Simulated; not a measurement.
# TiH: one candidate structure, part 2 of 3

Aim: relax TiH from this start, VS type (Pnma, No. 62), and see where it ends.

DFT PBE, scalar-relativistic, plane waves, PAW. The steps go on from the part before.

## 3. Coarse relaxation (candidate A)

input.yaml reads:

```yaml
crystal:
  lattice:
    - [5.11441586, 0.0, 0.0]
    - [0.0, 2.8918203786, 0.0]
    - [0.0, 0.0, 5.0890796693]
  atoms:
    - { symbol: Ti, position: [0.01, 0.25, 0.81] }
    - { symbol: Ti, position: [0.49, 0.75, 0.31] }
    - { symbol: Ti, position: [0.51, 0.25, 0.69] }
    - { symbol: Ti, position: [0.99, 0.75, 0.19] }
    - { symbol: H, position: [0.22, 0.25, 0.42] }
    - { symbol: H, position: [0.28, 0.75, 0.92] }
    - { symbol: H, position: [0.72, 0.25, 0.08] }
    - { symbol: H, position: [0.78, 0.75, 0.58] }
basis:
  ecutwfc: 420
kpoints:
  mp_grid: { grid: [4, 6, 4] }
hamiltonian:
  xc: pbe
scf:
  occupations: { method: gaussian, width: 0.1 }
  lower_state_search: "off"
output:
  forces: true
  stress: true
  eigenvalues: true
relax:
  adjacent_minimum: "off"
  f_tol: 0.04
  max_steps: 70
  cell: { stress_tol: 0.4 }
```

Run with:

```console
$ dft run input.yaml --threads 1 --pin off --max-ram 2560MiB --backend cpu --events-out ev --progress --plain --runs-dir out
```

Log:

```text
Warning: RAYON_NUM_THREADS=1 ignored (pool sized by the plan → 1); use --threads N
Engine: dft, aarch64-unknown-linux-gnu
Pseudopotentials: kind: paw
Pseudopotential: Ti, paw, valence charge 12, recommended cutoff 420 eV (normal), Ti.paw
Pseudopotential: H, paw, valence charge 1, recommended cutoff 420 eV (normal), H.paw
Functional definition: PBE
  parameter kappa = 0.804
  parameter beta = 0.06672455060314922
  exchange = pbe_x(kappa = kappa, mu = beta*pi^2/3)
  correlation = pbe_c(beta = beta)
Crystal: 8 atoms, lattice volume = 75.267 Å³
Basis set: ecut = 420 eV, 1449 PW (Γ), exchange–correlation on 72×40×72 points (8 copies of the dense FFT grid, shifted against one another)
Bands: 34, of which v1, the nominal top of the filled ones, is band 26 counted from 1 (25 counted from 0)
Symmetry: 8 space group operations
Space group: Pnma (ITA 62), of the structure as read, at distance tolerance 4.2e-5 Å
k-points: 36 of 96
Non-local potential: Ti, projectors of the file, l = 0: 3, l = 1: 2, l = 2: 3, l = 3: 1
Non-local potential: H, projectors of the file, l = 0: 2, l = 1: 1
PAW form: soft (Blöchl's): semilocal exchange-correlation on the pseudo side does not see the compensation charge
PAW one-centre angular grid: Ti, 590 points (default); XC on 64 Gauss nodes
PAW one-centre angular grid: H, 110 points (default); XC on 64 Gauss nodes
Initial density: superposition of atomic densities (neutral atoms: chi_scale 0, normalization atom), corrected by the library's trained network
Initial wavefunctions: pseudopotential atomic-orbital guess
Functional: x = pbe(κ = 0.804, μ = 0.2195149727645171), c = pbe(β = 0.06672455060314922)
SCF iter   1: F=—  HF=-10060.942760 eV  |F-HF|=—  |Δ(HF+E_count)|=         —  Δρ=9.14e-3  dr2=3.28e-2  ethr=1.77e-3  ⟨swp⟩=4.9  Hψ=5023  notcnv=0
preconditioner: auto → Kerker (q_TF=auto, 2.565 Å⁻¹)  [metal: Δε(μ)=0.002 eV  Ē_g=4.590 eV  σ=0.100 eV  W_gap=0.01  n_scr=22 (ndim 8)  ℏωp=19.1 eV  f_vac=0.000  D(μ)=5.33/eV (n_scr^D=66)]
SCF iter   2: F=—  HF=-10060.938242 eV  |F-HF|=—  |Δ(HF+E_count)|=   4.52e-3  Δρ=4.58e-3  dr2=9.93e-3  ethr=6.32e-5  ⟨swp⟩=1.1  Hψ=1514  notcnv=0
SCF iter   3: F=—  HF=-10060.937796 eV  |F-HF|=—  |Δ(HF+E_count)|=   4.46e-4  Δρ=9.05e-4  dr2=7.30e-4  ethr=1.91e-5  ⟨swp⟩=2.4  Hψ=1820  notcnv=0
SCF iter   4: F=—  HF=-10060.937705 eV  |F-HF|=—  |Δ(HF+E_count)|=   9.04e-5  Δρ=1.38e-4  dr2=1.83e-5  ethr=1.40e-6  ⟨swp⟩=2.0  Hψ=1476  notcnv=0
SCF iter   5: F=—  HF=-10060.937695 eV  |F-HF|=—  |Δ(HF+E_count)|=   1.01e-5  Δρ=5.11e-5  dr2=1.63e-6  ethr=3.51e-8  ⟨swp⟩=2.1  Hψ=1553  notcnv=0
SCF iter   6: F=—  HF=-10060.937695 eV  |F-HF|=—  |Δ(HF+E_count)|=   3.19e-8  Δρ=1.35e-5  dr2=1.08e-7  ethr=3.13e-9  ⟨swp⟩=2.0  Hψ=1821  notcnv=0
SCF iter   7: F=-10060.937695 eV  HF=-10060.937695 eV  |F-HF|=1.11e-10  |Δ(HF+E_count)|=   9.84e-9  Δρ=2.19e-6  dr2=2.41e-9  ethr=1.92e-10  ⟨swp⟩=7.8  Hψ=4228  notcnv=0
SCF 1 converged in 7 iterations: F = -10060.937695 eV  dr2 = 2.41e-9
relax step   1: F+E_penalty+E_count = -10060.93769525 eV  Δ(F+E_penalty+E_count) = +0.000e0 eV  max|allowed force component| = 4.667e0 eV/Å  Δτ_max = 0.0000 Å  P = +12.217 GPa  Ω = 75.267 Å³  (7 SCF iters, dr2 threshold 1.00e-7 eV, accepted)
Crystal: 8 atoms, lattice volume = 73.660 Å³
Basis set: ecut = 420 eV, 1453 PW (Γ), exchange–correlation on 72×40×72 points (8 copies of the dense FFT grid, shifted against one another)
Initial density: handed on by an earlier stage of this run
Initial wavefunctions: those handed on with the density
iter 1 solved again at ethr=2.31e-3 eV; its pass at ethr=3.10e-3 eV (dr2=1.20e0 eV) is discarded
SCF iter   1: F=—  HF=-10063.346583 eV  |F-HF|=—  |Δ(HF+E_count)|=         —  Δρ=4.14e-2  dr2=1.21e0  ethr=2.31e-3  ⟨swp⟩=1.0  Hψ=6677  notcnv=0
preconditioner: auto → Kerker (q_TF=auto, 2.574 Å⁻¹)  [metal: Δε(μ)=0.078 eV  Ē_g=4.811 eV  σ=0.100 eV  W_gap=0.41  n_scr=18 (ndim 8)  ℏωp=19.3 eV  f_vac=0.000  D(μ)=3.26/eV (n_scr^D=30)]
SCF iter   2: F=—  HF=-10063.181988 eV  |F-HF|=—  |Δ(HF+E_count)|=   1.65e-1  Δρ=2.25e-2  dr2=4.32e-1  ethr=2.31e-3  ⟨swp⟩=2.0  Hψ=1501  notcnv=0
SCF iter   3: F=—  HF=-10063.091021 eV  |F-HF|=—  |Δ(HF+E_count)|=   9.10e-2  Δρ=3.16e-3  dr2=1.40e-2  ethr=8.31e-4  ⟨swp⟩=2.0  Hψ=1861  notcnv=0
SCF iter   4: F=—  HF=-10063.087337 eV  |F-HF|=—  |Δ(HF+E_count)|=   3.68e-3  Δρ=1.07e-3  dr2=4.44e-4  ethr=2.68e-5  ⟨swp⟩=2.2  Hψ=1731  notcnv=0
SCF iter   5: F=—  HF=-10063.087284 eV  |F-HF|=—  |Δ(HF+E_count)|=   5.23e-5  Δρ=1.78e-4  dr2=1.75e-5  ethr=8.53e-7  ⟨swp⟩=2.1  Hψ=1598  notcnv=0
SCF iter   6: F=—  HF=-10063.087286 eV  |F-HF|=—  |Δ(HF+E_count)|=   1.23e-6  Δρ=4.66e-5  dr2=1.33e-6  ethr=3.36e-8  ⟨swp⟩=2.2  Hψ=1973  notcnv=0
SCF iter   7: F=-10063.087286 eV  HF=-10063.087286 eV  |F-HF|=4.20e-9  |Δ(HF+E_count)|=   8.10e-8  Δρ=7.96e-6  dr2=3.31e-8  ethr=1.54e-9  ⟨swp⟩=6.4  Hψ=5153  notcnv=0
SCF 2 converged in 7 iterations: F = -10063.087286 eV  dr2 = 3.31e-8
relax step   2: F+E_penalty+E_count = -10063.08728557 eV  Δ(F+E_penalty+E_count) = -2.150e0 eV  max|allowed force component| = 1.471e0 eV/Å  Δτ_max = 0.1981 Å  P = +4.397 GPa  Ω = 73.660 Å³  energy of the carried Pulay correction = +1.302e-3 eV  (7 SCF iters, dr2 threshold 8.00e-7 eV, accepted)
Crystal: 8 atoms, lattice volume = 73.166 Å³
Basis set: ecut = 420 eV, 1423 PW (Γ), exchange–correlation on 72×40×72 points (8 copies of the dense FFT grid, shifted against one another)
iter 1 solved again at ethr=7.84e-4 eV; its pass at ethr=3.10e-3 eV (dr2=4.08e-1 eV) is discarded
SCF iter   1: F=—  HF=-10063.471275 eV  |F-HF|=—  |Δ(HF+E_count)|=         —  Δρ=2.47e-2  dr2=4.09e-1  ethr=7.84e-4  ⟨swp⟩=1.0  Hψ=6561  notcnv=0
preconditioner: auto → Kerker (q_TF=auto, 2.577 Å⁻¹)  [metal: Δε(μ)=0.027 eV  Ē_g=4.786 eV  σ=0.100 eV  W_gap=0.15  n_scr=20 (ndim 8)  ℏωp=19.4 eV  f_vac=0.000  D(μ)=2.24/eV (n_scr^D=12)]
SCF iter   2: F=—  HF=-10063.415988 eV  |F-HF|=—  |Δ(HF+E_count)|=   5.53e-2  Δρ=1.39e-2  dr2=1.65e-1  ethr=7.84e-4  ⟨swp⟩=2.0  Hψ=1503  notcnv=0
SCF iter   3: F=—  HF=-10063.377587 eV  |F-HF|=—  |Δ(HF+E_count)|=   3.84e-2  Δρ=1.39e-3  dr2=1.69e-3  ethr=3.17e-4  ⟨swp⟩=2.0  Hψ=1872  notcnv=0
SCF iter   4: F=—  HF=-10063.377312 eV  |F-HF|=—  |Δ(HF+E_count)|=   2.74e-4  Δρ=5.59e-4  dr2=8.12e-5  ethr=3.26e-6  ⟨swp⟩=2.2  Hψ=1789  notcnv=0
SCF iter   5: F=—  HF=-10063.377380 eV  |F-HF|=—  |Δ(HF+E_count)|=   6.75e-5  Δρ=1.04e-4  dr2=4.65e-6  ethr=1.56e-7  ⟨swp⟩=3.0  Hψ=2210  notcnv=0
SCF iter   6: F=-10063.377380 eV  HF=-10063.377380 eV  |F-HF|=8.78e-8  |Δ(HF+E_count)|=   5.56e-7  Δρ=2.73e-5  dr2=3.70e-7  ethr=1.54e-9  ⟨swp⟩=6.7  Hψ=5679  notcnv=0
the search or the solves at the SCF's close seem to have found levels that the self-consistency loop had missed (the run counts 1). By its estimate they hold under 1e-12 electrons; where the run keeps them, the occupations were computed again with them
SCF 3 converged in 6 iterations: F = -10063.377380 eV  dr2 = 3.70e-7
relax step   3: F+E_penalty+E_count = -10063.37738043 eV  Δ(F+E_penalty+E_count) = -2.901e-1 eV  max|allowed force component| = 1.134e-1 eV/Å  Δτ_max = 0.1072 Å  P = +3.830 GPa  Ω = 73.166 Å³  energy of the carried Pulay correction = +1.707e-3 eV  (6 SCF iters, dr2 threshold 8.00e-7 eV, accepted)
[... from here on, the SCF cycles and remarks between the steps are left out ...]
relax step   4: F+E_penalty+E_count = -10063.42947228 eV  Δ(F+E_penalty+E_count) = -5.209e-2 eV  max|allowed force component| = 9.148e-2 eV/Å  Δτ_max = 0.0463 Å  P = +2.168 GPa  Ω = 74.106 Å³  energy of the carried Pulay correction = +9.379e-4 eV  (6 SCF iters, dr2 threshold 8.00e-7 eV, accepted)
relax step   5: F+E_penalty+E_count = -10063.53262547 eV  Δ(F+E_penalty+E_count) = -1.032e-1 eV  max|allowed force component| = 3.057e-1 eV/Å  Δτ_max = 0.1999 Å  P = -0.505 GPa  Ω = 75.835 Å³  energy of the carried Pulay correction = -4.530e-4 eV  (6 SCF iters, dr2 threshold 8.00e-7 eV, accepted)
relax step   6: F+E_penalty+E_count = -10064.04505280 eV  Δ(F+E_penalty+E_count) = -5.124e-1 eV  max|allowed force component| = 6.077e-1 eV/Å  Δτ_max = 0.1970 Å  P = -2.646 GPa  Ω = 77.126 Å³  energy of the carried Pulay correction = -1.471e-3 eV  (6 SCF iters, dr2 threshold 8.00e-7 eV, accepted)
relax step   7: F+E_penalty+E_count = -10064.59872725 eV  Δ(F+E_penalty+E_count) = -5.537e-1 eV  max|allowed force component| = 2.867e-1 eV/Å  Δτ_max = 0.1953 Å  P = -4.153 GPa  Ω = 77.791 Å³  energy of the carried Pulay correction = -1.988e-3 eV  (6 SCF iters, dr2 threshold 8.00e-7 eV, accepted)
relax step   8: F+E_penalty+E_count = -10064.51825029 eV  Δ(F+E_penalty+E_count) = +8.048e-2 eV  max|allowed force component| = 7.881e-1 eV/Å  Δτ_max = 0.1905 Å  P = +2.456 GPa  Ω = 74.665 Å³  energy of the carried Pulay correction = +4.848e-4 eV  (7 SCF iters, dr2 threshold 8.00e-7 eV, rejected (line search))
relax step   9: F+E_penalty+E_count = -10064.78488701 eV  Δ(F+E_penalty+E_count) = -1.862e-1 eV  max|allowed force component| = 1.347e-1 eV/Å  Δτ_max = 0.0919 Å  P = -1.908 GPa  Ω = 76.116 Å³  energy of the carried Pulay correction = -6.760e-4 eV  (8 SCF iters, accepted)
relax step  10: F+E_penalty+E_count = -10064.79337644 eV  Δ(F+E_penalty+E_count) = -8.489e-3 eV  max|allowed force component| = 2.495e-1 eV/Å  Δτ_max = 0.0661 Å  P = +1.725 GPa  Ω = 74.106 Å³  energy of the carried Pulay correction = +9.379e-4 eV  (6 SCF iters, dr2 threshold 8.00e-7 eV, accepted)
relax step  11: F+E_penalty+E_count = -10064.83773103 eV  Δ(F+E_penalty+E_count) = -4.435e-2 eV  max|allowed force component| = 4.070e-2 eV/Å  Δτ_max = 0.0874 Å  P = -0.883 GPa  Ω = 74.966 Å³  energy of the carried Pulay correction = +2.416e-4 eV  (6 SCF iters, dr2 threshold 8.00e-7 eV, accepted)
relax step  12: F+E_penalty+E_count = -10064.84204784 eV  Δ(F+E_penalty+E_count) = -4.317e-3 eV  max|allowed force component| = 1.749e-2 eV/Å  Δτ_max = 0.0079 Å  P = +0.335 GPa  Ω = 74.408 Å³  energy of the carried Pulay correction = +6.923e-4 eV  (6 SCF iters, dr2 threshold 8.00e-7 eV, accepted)
relax step  13: F+E_penalty+E_count = -10064.84270620 eV  Δ(F+E_penalty+E_count) = -6.584e-4 eV  max|allowed force component| = 3.661e-4 eV/Å  Δτ_max = 0.0022 Å  P = +0.011 GPa  Ω = 74.552 Å³  energy of the carried Pulay correction = +5.757e-4 eV  (6 SCF iters, dr2 threshold 8.00e-7 eV, accepted)
Basis set: ecut = 420 eV, 1495 PW (Γ), exchange–correlation on 80×40×72 points (8 copies of the dense FFT grid, shifted against one another)
Initial wavefunctions: pseudopotential atomic-orbital guess (no wavefunctions were taken with the density)
iter 1 solved again at ethr=4.35e-8 eV; its pass at ethr=3.10e-3 eV (dr2=2.26e-5 eV) is discarded
SCF iter   1: F=—  HF=-10064.845608 eV  |F-HF|=—  |Δ(HF+E_count)|=         —  Δρ=4.82e-4  dr2=8.83e-6  ethr=4.35e-8  ⟨swp⟩=3.1  Hψ=7237  notcnv=0
preconditioner: auto → Kerker (q_TF=auto, 2.569 Å⁻¹)  [metal: Δε(μ)=0.036 eV  Ē_g=4.687 eV  σ=0.100 eV  W_gap=0.20  n_scr=16 (ndim 8)  ℏωp=19.2 eV  f_vac=0.000  D(μ)=6.52/eV (n_scr^D=74)]
SCF iter   2: F=—  HF=-10064.845708 eV  |F-HF|=—  |Δ(HF+E_count)|=   9.99e-5  Δρ=2.52e-4  dr2=2.81e-6  ethr=1.70e-8  ⟨swp⟩=2.5  Hψ=1885  notcnv=0
SCF iter   3: F=—  HF=-10064.845790 eV  |F-HF|=—  |Δ(HF+E_count)|=   8.15e-5  Δρ=1.76e-5  dr2=3.21e-8  ethr=5.40e-9  ⟨swp⟩=2.0  Hψ=1585  notcnv=0
iter 4 did not close the SCF: its close was put off for the readings that it lacked (scf_convergence_deferred on its scf_iter line)
SCF iter   4: F=-10064.845790 eV  HF=-10064.845790 eV  |F-HF|=1.01e-8  |Δ(HF+E_count)|=   2.12e-7  Δρ=3.47e-6  dr2=2.28e-9  ethr=6.17e-11  ⟨swp⟩=2.0  Hψ=2028  notcnv=0
iter 5 did not close the SCF: its close was put off for the readings that it lacked (scf_convergence_deferred on its scf_iter line)
SCF iter   5: F=-10064.845790 eV  HF=-10064.845790 eV  |F-HF|=4.91e-11  |Δ(HF+E_count)|=   1.04e-8  Δρ=4.40e-7  dr2=9.50e-11  ethr=4.39e-12  ⟨swp⟩=2.0  Hψ=1590  notcnv=0
SCF iter   6: F=-10064.845790 eV  HF=-10064.845790 eV  |F-HF|=1.82e-12  |Δ(HF+E_count)|=  6.73e-11  Δρ=9.41e-8  dr2=4.27e-12  ethr=1.00e-12  ⟨swp⟩=2.1  Hψ=2826  notcnv=0
SCF 14 converged in 6 iterations: F = -10064.845790 eV  dr2 = 4.27e-12
relax step  14: F+E_penalty+E_count = -10064.84578976 eV  Δ(F+E_penalty+E_count) = -3.084e-3 eV  max|allowed force component| = 4.174e-4 eV/Å  Δτ_max = 0.0000 Å  P = +0.099 GPa  Ω = 74.552 Å³  stress off target by 2.96e-1 GPa  SCF on the basis re-selected at this cell (its energy is not comparable with the rows above)  (6 SCF iters)
basis re-selected at this cell: Δ(F+E_penalty+E_count) = -3.084e-3 eV, ΔP = +0.088 GPa vs the last step (what re-selecting the basis moved, of the pressure what is left beyond the Pulay correction that the steps carried, after the strain that the cell walked since its last selection, with what the two solves' SCF thresholds leave and, on support functions, any second-order correction that the steps lacked; it is no measure of the basis error at this ecutwfc). The dense FFT grid was sized anew with the basis: this SCF ran on 40×20×36 points, the steps before it on 36×20×36, so part of this shift can come from that change (see relax.cell in the input reference). This SCF's stress stands 2.96e-1 GPa from its target on what of the cell is left free (relax.cell.stress_tol is 4.00e-1 GPa) and its largest allowed force component is 4.17e-4 eV/Å (relax.f_tol is 4.00e-2 eV/Å): within both
SCF converged after 6 iterations
Free energy (F): -10064.845790 eV
Harris-Foulkes:  -10064.845790 eV  (|F-HF|=1.82e-12)
Internal energy: -10064.813176 eV  (E = F + TS)
E sigma→0 (E₀):  -10064.829483 eV
Entropy (-TS):   -0.032614 eV (-4.077 meV/atom)
Fermi energy:    13.244781 eV
--- Per-component energies (eV) ---
  E_band       = -615.807888
  E_kinetic    = 1153.674234
  E_local      = -3275.173352  (includes V_loc(G=0)·N_el)
  E_nonlocal   = 39.411814
  E_hartree    = 1347.645709
  E_xc         = -430.154161
  E_vxc        = -540.297916  (∫ρ·V_xc dr)
  E_paw        = -4194.211285  (= ΣΔE_a)
  E_vpaw       = -688.709926  (= ΣTr[D̂ρ^β])
  E_aug_tail   = -0.004183  (compensation charges beyond the density's cutoff)
  E_ewald      = -4706.001952
  E_smearing   = -0.032614  (= −TS)
  E_closure    = 0.000000  (closes the sum)
  Σ components = -10064.845790   (vs F -10064.845790, Δ=0.00e0)
--- Forces (eV/Å), atoms counted from 1 ---
  atom   1  Ti    -0.00041737     0.00000000    -0.00021536
  atom   2  Ti     0.00041737     0.00000000    -0.00021536
  atom   3  Ti    -0.00041737    -0.00000000     0.00021536
  atom   4  Ti     0.00041737    -0.00000000     0.00021536
  atom   5  H     -0.00034054     0.00000000     0.00016255
  atom   6  H      0.00034054    -0.00000000     0.00016255
  atom   7  H     -0.00034054     0.00000000    -0.00016255
  atom   8  H      0.00034054    -0.00000000    -0.00016255
  max |Σ_I F_I| component: 8.13e-20 eV/Å
--- Stress (GPa, compression-positive) ---
        0.296488       0.000000       0.000000
        0.000000      -0.002482      -0.000000
        0.000000      -0.000000       0.002844
  P = ⅓ Tr σ = 0.0989 GPa (0.989 kbar)
--- Band table (eV; the first three rows and the last of 36) ---
  k-point 0: bands = ["-43.3982", "-43.3193", "-43.2872", "-43.2857", "-19.9681", "-19.9357", "-19.8324", "-19.5857", "-19.5734", "-19.4191", "-19.4138", "-19.3975", "-19.3221", "-19.3189", "-19.3170", "-19.3091", "3.8605", "6.4232", "7.4283", "7.7312", "11.6477", "11.8456", "11.9460", "12.0149", "12.1477", "13.0249", "13.0519", "14.1334", "14.4302", "14.6391", "14.6851", "14.8599", "15.8306", "15.8762"]
  k-point 1: bands = ["-43.3868", "-43.3312", "-43.2867", "-43.2858", "-19.9832", "-19.9692", "-19.7862", "-19.5509", "-19.5414", "-19.4810", "-19.4051", "-19.3848", "-19.3371", "-19.3227", "-19.3178", "-19.3171", "4.2378", "6.0465", "7.7979", "7.9426", "10.8360", "10.9672", "11.8599", "12.6789", "12.7417", "12.8048", "12.8050", "13.6856", "14.4203", "14.4961", "14.8752", "14.9257", "16.0671", "16.1123"]
  k-point 2: bands = ["-43.3592", "-43.3592", "-43.2861", "-43.2861", "-20.0004", "-20.0004", "-19.6407", "-19.6407", "-19.5159", "-19.5159", "-19.3713", "-19.3713", "-19.3544", "-19.3544", "-19.3174", "-19.3174", "5.1565", "5.1565", "8.2195", "8.2195", "10.2760", "10.2760", "12.3013", "12.3013", "12.7642", "12.7642", "13.0731", "13.0731", "14.3422", "14.3422", "15.5194", "15.5194", "15.5252", "15.5252"]
  k-point 35: bands = ["-43.2549", "-43.2549", "-43.2549", "-43.2549", "-19.9176", "-19.9176", "-19.9176", "-19.9176", "-19.5827", "-19.5827", "-19.5827", "-19.5827", "-19.5033", "-19.5033", "-19.5033", "-19.5033", "7.4627", "7.4627", "7.4627", "7.4627", "11.4573", "11.4573", "11.4573", "11.4573", "13.6656", "13.6656", "13.6656", "13.6656", "14.2065", "14.2065", "14.2065", "14.2065", "16.3553", "16.3553"]
--- Relaxed structure (13 steps of the walk, 12 accepted, 1 SCFs on fresh bases) ---
  F+E_penalty+E_count = -10064.84578976 eV   max|allowed force component| = 4.174e-4 eV/Å   (the final SCF, on the basis selected at the relaxed cell)
  cell:  # Å, volume = 74.5521 Å³
    - [5.56171317931896, 0.0, 0.0]
    - [0.0, 2.7913182048739085, 0.0]
    - [0.0, 0.0, 4.802218557806544]
  atoms:
    - { symbol: Ti, position: [0.12450542498200441, 0.24999999999999994, 0.7441466023004805] }
    - { symbol: Ti, position: [0.3754945750179953, 0.7499999999999999, 0.2441466023004803] }
    - { symbol: Ti, position: [0.6245054249820046, 0.24999999999999994, 0.7558533976995196] }
    - { symbol: Ti, position: [0.8754945750179953, 0.7499999999999999, 0.2558533976995197] }
    - { symbol: H, position: [0.12632918439708765, 0.24999999999999994, 0.3292373881337637] }
    - { symbol: H, position: [0.3736708156029123, 0.7499999999999999, 0.8292373881337637] }
    - { symbol: H, position: [0.6263291843970875, 0.24999999999999994, 0.17076261186623626] }
    - { symbol: H, position: [0.8736708156029122, 0.7499999999999999, 0.6707626118662362] }
```

Wall time 73 s (1 thread of Arm Neoverse V2, shared host); peak memory 0.38 GiB.

Step by step:

| step | energy from step 1 (eV/cell) | largest force component (eV/Å) | pressure (GPa) | volume (Å³) |
| --- | --- | --- | --- | --- |
| 1 | 0.0000 | 4.6670 | 12.22 | 75.27 |
| 2 | -2.1496 | 1.4710 | 4.40 | 73.66 |
| 3 | -2.4397 | 0.1134 | 3.83 | 73.17 |
| 4 | -2.4918 | 0.0915 | 2.17 | 74.11 |
| 5 | -2.5949 | 0.3057 | -0.50 | 75.84 |
| 6 | -3.1074 | 0.6077 | -2.65 | 77.13 |
| 7 | -3.6610 | 0.2867 | -4.15 | 77.79 |
| 8 | -3.5806 | 0.7881 | 2.46 | 74.66 |
| 9 | -3.8472 | 0.1347 | -1.91 | 76.12 |
| 10 | -3.8557 | 0.2495 | 1.73 | 74.11 |
| 11 | -3.9000 | 0.0407 | -0.88 | 74.97 |
| 12 | -3.9044 | 0.0175 | 0.34 | 74.41 |
| 13 | -3.9050 | 0.0004 | 0.01 | 74.55 |
| 14 | -3.9081 | 0.0004 | 0.10 | 74.55 |

Step 1 is the start. Step 14 repeats the geometry before it on a plane-wave basis chosen anew for that cell, so its energy need not be comparable with the rows above. Step 8 was tried and not accepted.

|  | before | after | change |
| --- | --- | --- | --- |
| a (Å) | 5.114 | 5.562 | +8.7 % |
| b (Å) | 2.892 | 2.791 | -3.5 % |
| c (Å) | 5.089 | 4.802 | -5.6 % |
| volume (Å³/atom) | 9.41 | 9.32 | -1.0 % |
| shortest distance (Å) | 2.022 | 1.993 | -1.5 % |
| space group (0.01 Å) | Pnma | Pnma | same |

Forces and stress were held to the start's 8 operations: a distortion of lower symmetry was not tested.

[end of part 2 of 3]
